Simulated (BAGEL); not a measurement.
# C2H7BF− (SMILES CC[BH2-]F): levels of theory compared

Aim: a comparison of 4 runs (B3LYP/6-31G*, B3LYP/def2-SVP, PBE0/def2-SVP, RI-MP2/def2-SVP) of C2H7BF−. 

The calculation is run with BAGEL 1.2.2.

2 further runs of the same task are left out: 1 that didn't finish, 1 set aside as unsound or not needed.

### 1 The structure to begin with

The species is C2H7BF− (11 atoms), meant as a singlet with charge -1. As SMILES, `CC[BH2-]F`. The shape is that of a GFN2-xTB optimisation. This is one conformer, not always the lowest.

Bond lengths: C1–C2 1.525 Å, C2–B3 1.653 Å, B3–F4 1.451 Å, C1–H5 1.090 Å, C1–H6 1.099 Å, C1–H7 1.089 Å, C2–H8 1.097 Å, C2–H9 1.099 Å, B3–H10 1.225 Å, B3–H11 1.226 Å. Some angles: C1–C2–B3 113.7°, C2–B3–F4 109.2°, C1–C2–H8 108.2°, C1–C2–H9 108.7°, B3–C2–H8 110.0°, B3–C2–H9 109.6°, C2–C1–H5 110.1°, C2–C1–H6 112.8°, C2–C1–H7 109.7°, C2–B3–H10 111.3°.

### 2 The energy at B3LYP/6-31G(d) (density fitting with qzvpp-jkfit, spherical functions) (run 1)

The input, calc.json:

```json
{ "bagel": [

{
  "title": "molecule",
  "basis": "6-31gs.json",
  "df_basis": "qzvpp-jkfit",
  "angstrom": true,
  "geometry": [
    { "atom": "C", "xyz": [       0.096000,       1.284030,      -0.357060 ] },
    { "atom": "C", "xyz": [       0.278830,      -0.218050,      -0.545740 ] },
    { "atom": "B", "xyz": [      -0.225140,      -1.115610,       0.748240 ] },
    { "atom": "F", "xyz": [      -1.659860,      -0.967280,       0.902980 ] },
    { "atom": "H", "xyz": [       0.671580,       1.627040,       0.503160 ] },
    { "atom": "H", "xyz": [       0.413920,       1.865690,      -1.234170 ] },
    { "atom": "H", "xyz": [      -0.953120,       1.504460,      -0.165310 ] },
    { "atom": "H", "xyz": [      -0.267490,      -0.519460,      -1.447760 ] },
    { "atom": "H", "xyz": [       1.340010,      -0.421220,      -0.744590 ] },
    { "atom": "H", "xyz": [       0.302070,      -0.735300,       1.786050 ] },
    { "atom": "H", "xyz": [       0.003190,      -2.304290,       0.554200 ] }
  ]
},

{ "title": "ks", "xc_func": "b3lyp", "charge": -1 },

{ "title": "print", "file": "orbitals.molden", "orbitals": true }

]}
```

The basis set 6-31G* is read from a file made from the Basis Set Exchange's data (not shown).

Run with:

```console
$ BAGEL_NUM_THREADS=1 BAGEL calc.json > calc.out
```

What it wrote:

```text
* using 1 threads per process

  ===============================================================
  ===============================================================

  *** Geometry ***

  { "atom" : "C", "xyz" : [      0.181414,      2.426465,     -0.674746 ] },
  { "atom" : "C", "xyz" : [      0.526912,     -0.412055,     -1.031299 ] },
  { "atom" : "B", "xyz" : [     -0.425453,     -2.108197,      1.413969 ] },
[... 7 lines of this table left out ...]
  { "atom" : "H", "xyz" : [      0.006028,     -4.354477,      1.047286 ] },

  Number of auxiliary basis functions:      428

  Since a DF basis is specified, we compute 2- and 3-index integrals:
    o Being stored without compression. Storage requirement is 0.017 GB

  Number of basis functions:       70
  Number of electrons      :       33

    * METHOD: MOLECULE                             0.15

  *** Kohn-Sham DFT ***

    * Removing 21379 points whose weight is below 1.00e-10
    * Grid points: 142587

  === Nuclear Repulsion ===
   116.5766876055

       - DIIS with orbital gradients will be used.

  === KS iteration (b3lyp / 6-31gs.json) ===
      0       -175.39559530          0.15923733           0.30
      1       -160.93926922          0.12153922           0.27
      2       -123.48883786          0.30087232           0.27
[... 20 lines of this table left out ...]
     23       -205.17877975          0.00000001           0.27
    * SCF iteration converged.

    * Permanent dipole moment:
           (   -0.058470,    -1.259020,     0.872422) a.u.

    * METHOD: KS                                   7.34

    * METHOD: PRINT                                0.01

  ===============================================================
```

It took 7.8 s on 1 thread of Arm Neoverse V2, shared host; peak memory 0.45 GiB.

### 3 The energy at B3LYP/def2-SVP (density fitting with qzvpp-jkfit) (run 2)

The input, input.json:

```json
{ "bagel" : [

{
  "title" : "molecule",
  "basis" : "svp",
  "df_basis" : "qzvpp-jkfit",
  "angstrom" : true,
  "geometry" : [
    { "atom" : "C", "xyz" : [    0.096000,    1.284030,   -0.357060 ] },
    { "atom" : "C", "xyz" : [    0.278830,   -0.218050,   -0.545740 ] },
    { "atom" : "B", "xyz" : [   -0.225140,   -1.115610,    0.748240 ] },
    { "atom" : "F", "xyz" : [   -1.659860,   -0.967280,    0.902980 ] },
    { "atom" : "H", "xyz" : [    0.671580,    1.627040,    0.503160 ] },
    { "atom" : "H", "xyz" : [    0.413920,    1.865690,   -1.234170 ] },
    { "atom" : "H", "xyz" : [   -0.953120,    1.504460,   -0.165310 ] },
    { "atom" : "H", "xyz" : [   -0.267490,   -0.519460,   -1.447760 ] },
    { "atom" : "H", "xyz" : [    1.340010,   -0.421220,   -0.744590 ] },
    { "atom" : "H", "xyz" : [    0.302070,   -0.735300,    1.786050 ] },
    { "atom" : "H", "xyz" : [    0.003190,   -2.304290,    0.554200 ] }
  ]
},
{
  "title" : "ks",
  "xc_func" : "b3lyp",
  "charge" : -1
},
{
  "title" : "print",
  "file" : "orbitals.molden",
  "orbitals" : true
}

]}
```

Run with:

```console
$ BAGEL_NUM_THREADS=1 BAGEL input.json > input.out
```

What it wrote:

```text
* using 1 threads per process

  ===============================================================
  ===============================================================

  *** Geometry ***

  { "atom" : "C", "xyz" : [      0.181414,      2.426465,     -0.674746 ] },
  { "atom" : "C", "xyz" : [      0.526912,     -0.412055,     -1.031299 ] },
  { "atom" : "B", "xyz" : [     -0.425453,     -2.108197,      1.413969 ] },
[... 7 lines of this table left out ...]
  { "atom" : "H", "xyz" : [      0.006028,     -4.354477,      1.047286 ] },

  Number of auxiliary basis functions:      428

  Since a DF basis is specified, we compute 2- and 3-index integrals:
    o Being stored without compression. Storage requirement is 0.028 GB

  Number of basis functions:       91
  Number of electrons      :       33

    * METHOD: MOLECULE                             0.16

  *** Kohn-Sham DFT ***

    * Removing 21379 points whose weight is below 1.00e-10
    * Grid points: 142587

  === Nuclear Repulsion ===
   116.5766876055

       - DIIS with orbital gradients will be used.

  === KS iteration (b3lyp / svp) ===
      0       -175.69865973          0.12556981           0.36
      1       -165.18200344          0.11886355           0.35
      2       -169.89835590          0.16233677           0.35
[... 16 lines of this table left out ...]
     19       -205.04037446          0.00000001           0.34
    * SCF iteration converged.

    * Permanent dipole moment:
           (   -0.078227,    -1.263596,     0.884338) a.u.

    * METHOD: KS                                   7.70

    * METHOD: PRINT                                0.01

  ===============================================================
```

It took 8.1 s on 1 thread of Arm Neoverse V2, shared host; peak memory 0.56 GiB.

Run 3 isn't shown in full; the table further down has it.

### 4 The energy at RI-MP2/def2-SVP (density fitting with qzvpp-jkfit) (run 4)

The input, calc.json:

```json
{ "bagel" : [

{
  "title" : "molecule",
  "basis" : "svp",
  "df_basis" : "qzvpp-jkfit",
  "angstrom" : true,
  "geometry" : [
    { "atom" : "C", "xyz" : [    0.096000,    1.284030,   -0.357060 ] },
    { "atom" : "C", "xyz" : [    0.278830,   -0.218050,   -0.545740 ] },
    { "atom" : "B", "xyz" : [   -0.225140,   -1.115610,    0.748240 ] },
    { "atom" : "F", "xyz" : [   -1.659860,   -0.967280,    0.902980 ] },
    { "atom" : "H", "xyz" : [    0.671580,    1.627040,    0.503160 ] },
    { "atom" : "H", "xyz" : [    0.413920,    1.865690,   -1.234170 ] },
    { "atom" : "H", "xyz" : [   -0.953120,    1.504460,   -0.165310 ] },
    { "atom" : "H", "xyz" : [   -0.267490,   -0.519460,   -1.447760 ] },
    { "atom" : "H", "xyz" : [    1.340010,   -0.421220,   -0.744590 ] },
    { "atom" : "H", "xyz" : [    0.302070,   -0.735300,    1.786050 ] },
    { "atom" : "H", "xyz" : [    0.003190,   -2.304290,    0.554200 ] }
  ]
},
{
  "title" : "hf",
  "charge" : -1
},
{
  "title" : "mp2",
  "charge" : -1,
  "ncore" : 4
}

]}
```

Run with:

```console
$ BAGEL_NUM_THREADS=1 BAGEL calc.json > calc.out
```

What it wrote:

```text
* using 1 threads per process

  ===============================================================
  ===============================================================

  *** Geometry ***

  { "atom" : "C", "xyz" : [      0.181414,      2.426465,     -0.674746 ] },
  { "atom" : "C", "xyz" : [      0.526912,     -0.412055,     -1.031299 ] },
  { "atom" : "B", "xyz" : [     -0.425453,     -2.108197,      1.413969 ] },
[... 7 lines of this table left out ...]
  { "atom" : "H", "xyz" : [      0.006028,     -4.354477,      1.047286 ] },

[... 23 lines left out ...]
    * SCF iteration converged.
[... 1 line left out ...]
    * Permanent dipole moment:
[... 2 lines left out ...]
    * METHOD: HF                                   0.59

  *** RHF ***

  === Nuclear Repulsion ===
   116.5766876055

      * DIIS with orbital gradients will be used.

  === RHF iteration (svp) ===
      0       -203.82153968          0.00000000           0.04
    * SCF iteration converged.

    * Permanent dipole moment:
           (   -0.183914,    -1.309760,     0.927546) a.u.

  === DF-MP2 calculation ===

    * freezing 4 orbitals
    * 3-index integral transformation done
    * assembly done

      MP2 correlation energy:   -0.5913796291      0.04

      MP2 total energy:       -204.4129193121

    * METHOD: MP2                                  0.13

  ===============================================================
```

It took 1 s on 1 thread of Arm Neoverse V2, shared host; peak memory 0.11 GiB.

### 5 All runs side by side

```
run                                                                 level  frozen core orbitals  energy (Eh)  HOMO energy (eV)  LUMO energy (eV)  HOMO–LUMO gap (eV)  wall time
  1  B3LYP/6-31G* (density fitting with qzvpp-jkfit, spherical functions)                     –  -205.178780             -0.72              7.61                8.33      7.8 s
  2                     B3LYP/def2-SVP (density fitting with qzvpp-jkfit)                     –  -205.040374             -1.05              6.19                7.24      8.1 s
  3                      PBE0/def2-SVP (density fitting with qzvpp-jkfit)                     –  -204.798016             -1.27              6.54                7.82      8.1 s
  4                    RI-MP2/def2-SVP (density fitting with qzvpp-jkfit)                     4  -204.412919                 –                 –                   –        1 s
```

### 6 Results

| quantity | value |
| --- | --- |
| run 4: total energy | -204.41292 Eh |
| run 4: correlation energy (4 core orbitals frozen) | -591.4 mEh |

In words: Over runs 1, 2, 3 the HOMO–LUMO gap runs from 7.24 eV (B3LYP/def2-SVP) to 8.33 eV (B3LYP/6-31G*). The empty levels of an anion lie above zero and hang on the basis. Totals of different functionals can't be ranked against each other. All runs together took 25 s, the longest 8.1 s.
